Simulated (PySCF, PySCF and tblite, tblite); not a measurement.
# C8H7N: a path driven as ring inversion, and NMR exchange

Aim: the barrier and rate of ring inversion in C8H7N (`N#CC1C=CC=CC=C1`), and what it does to NMR lines.

Programs: PySCF 2.14.0 with density-fitted response routines of our own, and tblite 0.8.0. All values are computed, except where a source is named. Atoms count from 0 throughout.

## 1. The starting structure

16 atoms, charge 0, multiplicity 1; geometry from: force field or distance geometry start.

Bonds of the start (Å): C1–C2 1.50, C2–C3 1.51, C2–C8 1.51, C2–H9 1.10, C3–C4 1.34, C3–H10 1.10, C4–C5 1.44, C4–H11 1.09, C5–C6 1.34, C5–H12 1.09, C6–C7 1.44, C6–H13 1.09, C7–C8 1.34, C7–H14 1.09, C8–H15 1.10, N0–C1 1.15.

## 2. GFN2-xTB relaxation, start minimum

Job settings and geometry (Å):

```
{"job": {"xc": "GFN2-xTB", "basis": "xTB", "kind": "relax"}, "charge": 0, "multiplicity": 1}
N     -3.791200    -0.097200     0.089400
C     -2.654700    -0.099200     0.248700
C     -1.172200    -0.121500     0.488500
C     -0.571000    -1.242500    -0.322700
C      0.726800    -1.440000    -0.590200
C      1.819700    -0.618700    -0.149200
C      1.798900     0.700600     0.103400
C      0.673300     1.588200    -0.010500
C     -0.615600     1.249900     0.169900
H     -1.031200    -0.321900     1.557500
H     -1.265800    -2.007400    -0.688400
H      1.010500    -2.320100    -1.172700
H      2.769000    -1.140300    -0.030900
H      2.731600     1.179900     0.404300
H      0.911600     2.632600    -0.219300
H     -1.347400     2.066700     0.110800
```

Started as:

```console
OMP_NUM_THREADS=1 python ens_run.py task.json out
```

One launch serves the whole session.

The program printed:

```text
step      E/eV     max force
  0    -639.55980    1.214
  1    -639.60814    0.682
  2    -639.62358    0.710
  3    -639.63288    1.051
  4    -639.65128    0.539
  5    -639.65874    0.254
  6    -639.66426    0.274
  7    -639.67309    0.435
  8    -639.68340    0.449
  9    -639.69349    0.241
 10    -639.70007    0.222
 11    -639.70470    0.195
 12    -639.70831    0.170
 13    -639.71128    0.148
 14    -639.71355    0.114
 15    -639.71525    0.128
 16    -639.71707    0.132
 17    -639.71946    0.126
 18    -639.72208    0.162
 19    -639.72485    0.170
 20    -639.72856    0.188
 21    -639.73512    0.223
 22    -639.74675    0.319
 23    -639.76213    0.481
 24    -639.77766    0.298
 25    -639.78682    0.233
 26    -639.79290    0.243
 27    -639.79794    0.620
 28    -639.80450    0.206
 29    -639.81002    0.233
 30    -639.81313    0.186
 31    -639.81537    0.145
 32    -639.81838    0.090
 33    -639.82029    0.097
 34    -639.82238    0.112
 35    -639.82377    0.115
 36    -639.82536    0.107
 37    -639.82671    0.082
 38    -639.82762    0.054
 39    -639.82807    0.055
 40    -639.82834    0.044
 41    -639.82858    0.052
 42    -639.82875    0.025
 43    -639.82882    0.019
 44    -639.82886    0.014
 45    -639.82888    0.012
 46    -639.82890    0.009
 47    -639.82891    0.007
 48    -639.82892    0.006
 49    -639.82892    0.006
 50    -639.82893    0.005
 51    -639.82893    0.004
 52    -639.82893    0.004
 53    -639.82893    0.003
 54    -639.82894    0.003
 55    -639.82894    0.004
 56    -639.82894    0.004
 57    -639.82894    0.005
 58    -639.82894    0.004
 59    -639.82895    0.003
```

Relaxing gained 0.269 eV and moved the atoms by 0.36 Å on average (rms).

## 3. Relaxed scan, ring torsion 4 driven

Job settings and geometry (Å):

```
{"job": {"xc": "GFN2-xTB", "basis": "xTB", "coordinate": [["t", [5, 6, 7, 8], 1.0]], "kind": "drive"}, "charge": 0, "multiplicity": 1}
N     -3.681412    -0.211980     0.724881
C     -2.543746    -0.169955     0.620992
C     -1.113715    -0.112088     0.465544
C     -0.609433    -1.112265    -0.538944
C      0.697166    -1.384109    -0.625600
C      1.731742    -0.665722     0.064492
C      1.705370     0.660851     0.321663
C      0.638827     1.544244    -0.058941
C     -0.655506     1.208955    -0.090297
H     -0.636190    -0.290983     1.439467
H     -1.335919    -1.603825    -1.169118
H      1.025450    -2.182452    -1.278167
H      2.645217    -1.212014     0.261120
H      2.598587     1.129075     0.714864
H      0.931004     2.540432    -0.364597
H     -1.405040     1.870782    -0.498771
```

The program printed:

```text
point  coordinate     E/eV
  0     21.500     -639.79366
  1      8.200     -639.69889
  2     -5.300     -639.54977
  3    -20.900     -639.62225
  4    -34.600     -639.82616
```

The highest point is number 2, 5.6 kcal/mol above the first.

## 4. Nudged elastic band, leg 1

The job, as its differences from that of step 3:

```diff
@@ -1,2 +1,2 @@
-{"job": {"xc": "GFN2-xTB", "basis": "xTB", "coordinate": [["t", [5, 6, 7, 8], 1.0]], "kind": "drive"}, "charge": 0, "multiplicity": 1}
+{"job": {"xc": "GFN2-xTB", "basis": "xTB", "kind": "neb"}, "charge": 0, "multiplicity": 1}
 N     -3.681412    -0.211980     0.724881
```

The program printed:

```text
image   E - E0 / eV
  0       0.0000
  1       0.0853
  2       0.2472
  3       0.3164
  4       0.2481
  5       0.1015
  6       0.0019
```

The highest point is number 3, 7.3 kcal/mol above the first.

## 5. Saddle search, leg 1

Job settings and geometry (Å):

```
{"job": {"xc": "GFN2-xTB", "basis": "xTB", "kind": "saddle"}, "charge": 0, "multiplicity": 1}
N     -3.417188     0.116520    -0.938258
C     -2.473657     0.010959    -0.302044
C     -1.272166    -0.124202     0.508218
C     -0.533743    -1.350020     0.025971
C      0.730960    -1.516905    -0.352860
C      1.809089    -0.558916    -0.453421
C      1.779186     0.758401    -0.208971
C      0.665344     1.567276     0.233250
C     -0.584884     1.220233     0.528836
H     -1.632062    -0.332535     1.533022
H     -1.179574    -2.221166     0.009219
H      1.015551    -2.523785    -0.634809
H      2.749179    -0.983976    -0.781563
H      2.695594     1.314418    -0.360768
H      0.909274     2.616838     0.348028
H     -1.260901     2.006860     0.846150
```

The program printed:

```text
step      E/eV     max force
  0    -639.51256   0.0266
  1    -639.51472   0.0454
  2    -639.51473   0.0014
lowest wavenumbers (cm-1): -63.8 125.9 172.6 242.3 345.8 368.6
```

Point group Cs; 1 imaginary mode, 64i cm⁻¹, carried by N0, C5, C6, C8. Steps downhill from it reached both ends.

## 6. Shieldings, start: PBE0/pcSseg-1

Job settings and geometry (Å):

```
{"job": {"kind": "nmr", "xc": "PBE0", "basis": "pcSseg-1", "pop": false}, "charge": 0, "multiplicity": 1}
N     -3.681412    -0.211980     0.724881
C     -2.543746    -0.169955     0.620992
C     -1.113715    -0.112088     0.465544
C     -0.609433    -1.112265    -0.538944
C      0.697166    -1.384109    -0.625600
C      1.731742    -0.665722     0.064492
C      1.705370     0.660851     0.321663
C      0.638827     1.544244    -0.058941
C     -0.655506     1.208955    -0.090297
H     -0.636190    -0.290983     1.439467
H     -1.335919    -1.603825    -1.169118
H      1.025450    -2.182452    -1.278167
H      2.645217    -1.212014     0.261120
H      2.598587     1.129075     0.714864
H      0.931004     2.540432    -0.364597
H     -1.405040     1.870782    -0.498771
```

The program printed:

```text
coarse grid: 14096 points
cycle   1  E = -363.1491478524  dE =  1.556e+00  |g| = 4.915e-01  |ddm| = 3.941e+00
cycle   2  E = -363.0015807889  dE =  1.476e-01  |g| = 9.666e-01  |ddm| = 1.293e+00
cycle   3  E = -363.2058574180  dE = -2.043e-01  |g| = 1.517e-01  |ddm| = 8.704e-01
cycle   4  E = -363.2111762903  dE = -5.319e-03  |g| = 4.215e-02  |ddm| = 1.632e-01
cycle   5  E = -363.2115773637  dE = -4.011e-04  |g| = 1.227e-02  |ddm| = 5.919e-02
cycle   6  E = -363.2116066455  dE = -2.928e-05  |g| = 5.481e-03  |ddm| = 1.448e-02
cycle   7  E = -363.2116145275  dE = -7.882e-06  |g| = 9.013e-04  |ddm| = 5.873e-03
final grid: 138264 points
cycle   8  E = -363.2655677333  dE = -4.980e-05  |g| = 7.304e-03  |ddm| = 4.759e-02
cycle   9  E = -363.2655659269  dE =  1.806e-06  |g| = 7.856e-03  |ddm| = 1.533e-02
cycle  10  E = -363.2655818326  dE = -1.591e-05  |g| = 1.340e-03  |ddm| = 8.551e-03
cycle  11  E = -363.2655822364  dE = -4.038e-07  |g| = 5.729e-04  |ddm| = 1.716e-03
cycle  12  E = -363.2655823178  dE = -8.141e-08  |g| = 1.456e-04  |ddm| = 6.405e-04
cycle  13  E = -363.2655823206  dE = -2.779e-09  |g| = 9.080e-05  |ddm| = 1.720e-04
cycle  14  E = -363.2655823224  dE = -1.753e-09  |g| = 1.257e-05  |ddm| = 6.896e-05
cycle  15  E = -363.2655823224  dE = -3.570e-11  |g| = 1.482e-06  |ddm| = 1.118e-05
converged SCF energy = -363.2655823224

GIAO shielding tensors (ppm)
atom      isotropic    diamagn.    paramagn.     s11        s22        s33       span
  0 N      -30.612     340.441    -371.053   -196.668   -194.298    299.129    495.797
  1 C       60.201     259.089    -198.888    -60.230    -52.294    293.127    353.357
  2 C      155.535     246.465     -90.930    142.243    159.932    164.431     22.188
  3 C       64.088     255.159    -191.071    -14.566     51.958    154.873    169.439
  4 C       54.957     252.949    -197.992    -52.723     55.536    162.059    214.782
  5 C       48.786     254.094    -205.307    -64.825     44.487    166.697    231.522
  6 C       48.766     254.095    -205.329    -64.832     44.452    166.679    231.510
  7 C       54.948     252.955    -198.007    -52.713     55.545    162.013    214.726
  8 C       64.126     255.172    -191.046    -14.545     52.103    154.821    169.366
  9 H       29.895      29.179       0.716     23.825     28.592     37.268     13.443
 10 H       26.330      31.320      -4.990     21.434     27.597     29.957      8.523
 11 H       25.027      29.670      -4.642     21.859     25.216     28.007      6.148
 12 H       24.510      29.371      -4.862     21.437     25.226     26.866      5.429
 13 H       24.507      29.371      -4.863     21.439     25.224     26.859      5.420
 14 H       25.025      29.668      -4.643     21.858     25.214     28.003      6.145
 15 H       26.333      31.321      -4.988     21.439     27.597     29.962      8.523
```

Run time: 41 s. Hardware: 1 thread of Arm Neoverse N1, shared host; peak memory 0.9 GiB.

This run: HOMO -7.26 eV, LUMO -1.45 eV; dipole 4.26 D.

## 7. Shieldings, saddle of leg 1: PBE0/pcSseg-1

Job settings and geometry (Å):

```
{"job": {"kind": "nmr", "xc": "PBE0", "basis": "pcSseg-1", "pop": false}, "charge": 0, "multiplicity": 1}
N     -3.390661     0.114395    -0.947074
C     -2.463521     0.005871    -0.287708
C     -1.266462    -0.127508     0.528913
C     -0.534797    -1.351824     0.033092
C      0.722787    -1.514060    -0.370006
C      1.805164    -0.559026    -0.452175
C      1.778647     0.756680    -0.198517
C      0.660642     1.569952     0.224608
C     -0.586614     1.220799     0.529176
H     -1.618750    -0.332719     1.556305
H     -1.183905    -2.220577     0.014039
H      1.000294    -2.515301    -0.677692
H      2.747879    -0.986658    -0.769002
H      2.701630     1.307707    -0.326692
H      0.896747     2.623788     0.313185
H     -1.269081     2.008480     0.829547
```

The program printed:

```text
coarse grid: 14096 points
cycle   1  E = -363.1325155092  dE =  1.523e+00  |g| = 5.055e-01  |ddm| = 3.989e+00
cycle   2  E = -362.9669248523  dE =  1.656e-01  |g| = 1.009e+00  |ddm| = 1.305e+00
cycle   3  E = -363.1933068761  dE = -2.264e-01  |g| = 1.527e-01  |ddm| = 8.477e-01
cycle   4  E = -363.1986959267  dE = -5.389e-03  |g| = 4.078e-02  |ddm| = 1.526e-01
cycle   5  E = -363.1990828712  dE = -3.869e-04  |g| = 8.689e-03  |ddm| = 4.763e-02
cycle   6  E = -363.1990992036  dE = -1.633e-05  |g| = 2.634e-03  |ddm| = 1.026e-02
cycle   7  E = -363.1991006969  dE = -1.493e-06  |g| = 1.065e-03  |ddm| = 3.367e-03
final grid: 138264 points
cycle   8  E = -363.2528323209  dE = -3.341e-05  |g| = 6.909e-03  |ddm| = 4.085e-02
cycle   9  E = -363.2528289248  dE =  3.396e-06  |g| = 7.828e-03  |ddm| = 1.469e-02
cycle  10  E = -363.2528449751  dE = -1.605e-05  |g| = 1.484e-03  |ddm| = 8.371e-03
cycle  11  E = -363.2528455541  dE = -5.791e-07  |g| = 3.721e-04  |ddm| = 1.671e-03
cycle  12  E = -363.2528455849  dE = -3.078e-08  |g| = 1.483e-04  |ddm| = 4.150e-04
cycle  13  E = -363.2528455887  dE = -3.759e-09  |g| = 6.620e-05  |ddm| = 1.361e-04
cycle  14  E = -363.2528455896  dE = -9.293e-10  |g| = 1.019e-05  |ddm| = 4.896e-05
converged SCF energy = -363.2528455896

GIAO shielding tensors (ppm)
atom      isotropic    diamagn.    paramagn.     s11        s22        s33       span
  0 N      -33.419     339.806    -373.225   -183.628   -178.493    261.862    445.490
  1 C       62.803     262.880    -200.077    -56.782    -48.148    293.339    350.120
  2 C      146.658     242.719     -96.061    135.888    144.166    159.920     24.032
  3 C       54.078     255.102    -201.024    -40.848     66.137    136.944    177.792
  4 C       52.294     253.193    -200.899    -56.458     62.145    151.195    207.653
  5 C       50.685     254.019    -203.334    -56.957     60.794    148.219    205.176
  6 C       50.686     254.020    -203.334    -56.956     60.795    148.219    205.174
  7 C       52.294     253.191    -200.897    -56.458     62.146    151.194    207.651
  8 C       54.077     255.102    -201.025    -40.849     66.137    136.943    177.792
  9 H       26.616      27.502      -0.886     24.720     25.492     29.636      4.915
 10 H       26.471      30.003      -3.532     24.138     25.792     29.482      5.344
 11 H       25.924      29.562      -3.637     24.372     24.686     28.715      4.343
 12 H       26.087      29.280      -3.193     24.738     25.292     28.232      3.494
 13 H       26.088      29.280      -3.193     24.738     25.292     28.232      3.494
 14 H       25.924      29.562      -3.637     24.372     24.686     28.715      4.343
 15 H       26.471      30.003      -3.532     24.138     25.792     29.482      5.344
```

Run time: 40 s. Hardware: 1 thread of Arm Neoverse N1, shared host; peak memory 0.9 GiB.

This run: HOMO -6.60 eV, LUMO -2.23 eV; dipole 3.92 D.

## 8. Shieldings, end: PBE0/pcSseg-1

Job settings and geometry (Å):

```
{"job": {"kind": "nmr", "xc": "PBE0", "basis": "pcSseg-1", "pop": false}, "charge": 0, "multiplicity": 1}
N     -1.861646     0.376417    -2.074309
C     -1.615486     0.164731    -0.978392
C     -1.341611    -0.108022     0.417461
C     -0.492402    -1.342201     0.568794
C      0.657445    -1.492610    -0.096551
C      1.295896    -0.482580    -0.894904
C      1.271595     0.839609    -0.629073
C      0.602429     1.439417     0.492297
C     -0.536819     1.002490     1.038845
H     -2.301418    -0.228368     0.929011
H     -0.860211    -2.114699     1.228255
H      1.177255    -2.439897    -0.027863
H      1.935579    -0.839296    -1.691100
H      1.893338     1.498284    -1.220665
H      1.087917     2.304845     0.925418
H     -0.927221     1.446567     1.942917
```

The program printed:

```text
coarse grid: 14096 points
cycle   1  E = -363.1415152891  dE =  1.557e+00  |g| = 4.956e-01  |ddm| = 3.888e+00
cycle   2  E = -362.9910883041  dE =  1.504e-01  |g| = 9.669e-01  |ddm| = 1.309e+00
cycle   3  E = -363.2004148219  dE = -2.093e-01  |g| = 1.617e-01  |ddm| = 8.713e-01
cycle   4  E = -363.2064303077  dE = -6.015e-03  |g| = 4.161e-02  |ddm| = 1.672e-01
cycle   5  E = -363.2068239685  dE = -3.937e-04  |g| = 7.382e-03  |ddm| = 5.248e-02
cycle   6  E = -363.2068359549  dE = -1.199e-05  |g| = 1.700e-03  |ddm| = 1.072e-02
cycle   7  E = -363.2068365863  dE = -6.315e-07  |g| = 5.804e-04  |ddm| = 2.554e-03
final grid: 138264 points
cycle   8  E = -363.2621910636  dE = -4.934e-05  |g| = 7.365e-03  |ddm| = 4.207e-02
cycle   9  E = -363.2621890382  dE =  2.025e-06  |g| = 7.959e-03  |ddm| = 1.532e-02
cycle  10  E = -363.2622053478  dE = -1.631e-05  |g| = 1.215e-03  |ddm| = 8.786e-03
cycle  11  E = -363.2622056619  dE = -3.141e-07  |g| = 5.152e-04  |ddm| = 1.506e-03
cycle  12  E = -363.2622057290  dE = -6.711e-08  |g| = 5.289e-05  |ddm| = 4.904e-04
cycle  13  E = -363.2622057296  dE = -5.833e-10  |g| = 1.963e-05  |ddm| = 8.322e-05
converged SCF energy = -363.2622057296

GIAO shielding tensors (ppm)
atom      isotropic    diamagn.    paramagn.     s11        s22        s33       span
  0 N      -30.286     339.910    -370.196   -210.384   -179.586    299.112    509.496
  1 C       67.377     259.952    -192.574    -52.285    -39.753    294.170    346.455
  2 C      157.438     250.282     -92.844    139.741    160.936    171.636     31.895
  3 C       66.981     254.698    -187.717    -10.294     47.096    164.142    174.437
  4 C       52.662     253.843    -201.181    -56.619     52.836    161.769    218.388
  5 C       46.830     254.591    -207.762    -68.825     42.355    166.959    235.784
  6 C       46.872     254.580    -207.708    -68.741     42.400    166.958    235.699
  7 C       52.662     253.836    -201.174    -56.624     52.830    161.782    218.407
  8 C       67.023     254.682    -187.659    -10.291     47.252    164.107    174.399
  9 H       27.687      30.020      -2.333     24.506     24.540     34.014      9.508
 10 H       26.168      30.905      -4.737     20.968     26.656     30.880      9.913
 11 H       24.936      29.610      -4.675     21.856     25.347     27.603      5.748
 12 H       24.349      30.315      -5.966     21.183     24.966     26.897      5.714
 13 H       24.351      30.308      -5.958     21.184     24.967     26.901      5.716
 14 H       24.935      29.602      -4.667     21.855     25.346     27.604      5.749
 15 H       26.171      30.897      -4.726     20.973     26.660     30.881      9.908
```

Run time: 39 s. Hardware: 1 thread of Arm Neoverse N1, shared host; peak memory 0.87 GiB.

This run: HOMO -7.15 eV, LUMO -1.42 eV; dipole 3.89 D.

## 9. The path in numbers

Job settings and geometry (Å):

```
{"job": {"smiles": "N#CC1C=CC=CC=C1", "charge": 0, "mult": 1, "motion": "ring", "what": "7-membered ring", "atoms": [2, 3, 4, 5, 6, 7, 8], "ring": [2, 3, 4, 5, 6, 7, 8], "study": "path", "level": {"kind": "nmr", "xc": "PBE0", "basis": "pcSseg-1"}, "fields": [80, 270, 500], "first": 2, "seed": 902, "kind": "path"}, "charge": 0, "multiplicity": 1}
N     -3.681412    -0.211980     0.724881
C     -2.543746    -0.169955     0.620992
C     -1.113715    -0.112088     0.465544
C     -0.609433    -1.112265    -0.538944
C      0.697166    -1.384109    -0.625600
C      1.731742    -0.665722     0.064492
C      1.705370     0.660851     0.321663
C      0.638827     1.544244    -0.058941
C     -0.655506     1.208955    -0.090297
H     -0.636190    -0.290983     1.439467
H     -1.335919    -1.603825    -1.169118
H      1.025450    -2.182452    -1.278167
H      2.645217    -1.212014     0.261120
H      2.598587     1.129075     0.714864
H      0.931004     2.540432    -0.364597
H     -1.405040     1.870782    -0.498771
```

The program printed:

```text
stationary points (kcal/mol above the start)
  n  kind          group   xTB      DFT    lowest mode
  0  minimum      Cs       0.00     0.00     103.8
  1  saddle       Cs       7.25     8.30     -63.8
  2  minimum      Cs       0.04     1.52     100.6

GFN2-xTB energies: T/K, barrier G, reaction G (kcal/mol), k forward, k back (1/s)
 150.00     7.57     0.20       29.3       57.1
 200.00     7.64     0.21   1.88e+04   3.17e+04
 250.00     7.72     0.22   9.24e+05   1.43e+06
 298.15     7.82     0.23   1.15e+07   1.68e+07
 350.00     7.94     0.24   7.98e+07   1.13e+08
 400.00     8.08     0.26   3.22e+08   4.46e+08
 500.00     8.38     0.29   2.27e+09   3.05e+09

PBE0/pcSseg-1 + D3(BJ) energies: T/K, barrier G, reaction G (kcal/mol), k forward, k back (1/s)
 150.00     8.62     1.68      0.856        236
 200.00     8.69     1.68   1.33e+03   9.18e+04
 250.00     8.78     1.69   1.11e+05   3.34e+06
 298.15     8.87     1.70   1.94e+06   3.44e+07
 350.00     9.00     1.72   1.76e+07   2.08e+08
 400.00     9.13     1.73   8.57e+07   7.59e+08
 500.00     9.43     1.77   7.87e+08   4.67e+09
```

Barriers by level (kcal/mol; entropies in cal/(mol K)). Zero-point and thermal terms come from xTB in every row. ΔG‡ leaves symmetry out; the rate counts one path; effective ΔG‡, where given, is the barrier that would give that rate by Eyring's equation alone:

```
                 level   ΔE‡  with zero-point   ΔH‡   ΔS‡  ΔG‡ (298 K)  ΔE of reaction  k at 298 K (1/s)  effective ΔG‡
              GFN2-xTB  7.25             7.49  7.07  -2.5         7.82            0.04           1.2e+07           7.82
PBE0/pcSseg-1 + D3(BJ)  8.30             8.54  8.12  -2.5         8.87            1.52           1.9e+06           8.87
```

Sites that the driver pairs across this motion, and where their lines would merge (no couplings; faster rotations or exchange between molecules can average them sooner):

```
nucleus                  sites: shielding (ppm)  proton frequency (MHz)  spread (Hz)  coalescence (K)  lines at 298 K
     ¹H              H9: 29.89; H9 (end): 27.69                     500         1104        not given               –
    ¹³C                C1: 60.2; C1 (end): 67.4                     500          902        not given               –
    ¹³C        C3, C8: 64.1; C3, C8 (end): 67.0                     500          364        not given               –
    ¹³C        C4, C7: 55.0; C4, C7 (end): 52.7                     500          288        not given               –
    ¹³C        C5, C6: 48.8; C5, C6 (end): 46.9                     500          242        not given               –
    ¹³C              C2: 155.5; C2 (end): 157.4                     500          239        not given               –
     ¹H  H10, H15: 26.33; H10, H15 (end): 26.17                     500           81        not given               –
     ¹H  H12, H13: 24.51; H12, H13 (end): 24.35                     500           80        not given               –
```

A dash: the driver gave no coalescence for this row (it judged the minor form too scarce).

Rows that set an atom against itself at the end compare its shielding in the two forms.

[end of part 1 of 2]
